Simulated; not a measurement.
# CoMo: the cost of one run

Method: DFT PBE, scalar-relativistic, plane waves, PAW.

1 further run of the same task is left out (it didn't finish).

## 1. The system as given

Symmetry: Fd-3m, No. 227, cubic system. The conventional cell has a = 5.954 Å, b = 5.954 Å, c = 5.954 Å, α = 90.00°, β = 90.00°, γ = 90.00°. Co (site symmetry -43m) is surrounded by 4 Co at 2.58 Å and 4 Mo at 2.58 Å. Around Mo (site symmetry -43m) lie 4 Co at 2.58 Å and 4 Mo at 2.58 Å.

As a file:

```cif
data_structure
_symmetry_space_group_name_H-M 'P 1'
_symmetry_Int_Tables_number 1
_cell_length_a 4.2100
_cell_length_b 4.2100
_cell_length_c 4.2100
_cell_angle_alpha 60.000
_cell_angle_beta 60.000
_cell_angle_gamma 60.000
_cell_volume 52.76
loop_
_atom_site_label
_atom_site_type_symbol
_atom_site_fract_x
_atom_site_fract_y
_atom_site_fract_z
_atom_site_occupancy
Co1 Co 0.50000 0.50000 0.50000 1
Co2 Co 0.75000 0.75000 0.75000 1
Mo1 Mo 0.00000 0.00000 0.00000 1
Mo2 Mo 0.25000 0.25000 0.25000 1
```

The cell was relaxed beforehand at this level, from a database cell with other species swapped in; it needn't be the stable form of this composition. At a tolerance of 0.05 Å it has space group Fd-3m (No. 227); it has 13.19 Å³/atom, an uncorrected energy of +0.25 eV/atom over the elements.

## 2. Bands, states and charges

input.yaml reads:

```yaml
crystal:
  lattice:
    - [0.0, 2.9769456476, 2.9769456476]
    - [2.9769456476, 0.0, 2.9769456476]
    - [2.9769456476, 2.9769456476, 0.0]
  atoms:
    - { symbol: Co, position: [0.5, 0.5, 0.5] }
    - { symbol: Co, position: [0.75, 0.75, 0.75] }
    - { symbol: Mo, position: [0.0, 0.0, 0.0] }
    - { symbol: Mo, position: [0.25, 0.25, 0.25] }
basis:
  ecutwfc: 420
kpoints:
  mp_grid: { grid: [14, 14, 14] }
  band_path:
    path:
      - [[0.0, 0.0, 0.0], [0.5, 0.0, 0.5], [0.625, 0.25, 0.625]]
      - [[0.375, 0.375, 0.75], [0.0, 0.0, 0.0], [0.5, 0.5, 0.5], [0.5, 0.25, 0.75], [0.5, 0.0, 0.5]]
    npoints: 14
hamiltonian:
  xc: pbe
scf:
  occupations: { method: gaussian, width: 0.1 }
  n_extra_bands: 10
output:
  forces: true
  stress: true
  eigenvalues: true
  populations: true
  dos: { projected: true, de: 0.02, nscf_kmesh: { grid: [17, 17, 17] } }
  bader: true
  write_density: true
  write_potential: true
  elf: true
  volumetric_format: npy
```

Command:

```console
$ dft run input.yaml --threads 1 --pin off --max-ram 2560MiB --backend cpu --events-out ev --progress --plain --runs-dir out
```

Q: Estimate wall time and peak memory on 1 thread of Intel Xeon at 2.70GHz, shared host.

About 56 s, with a peak of 0.52 GiB.
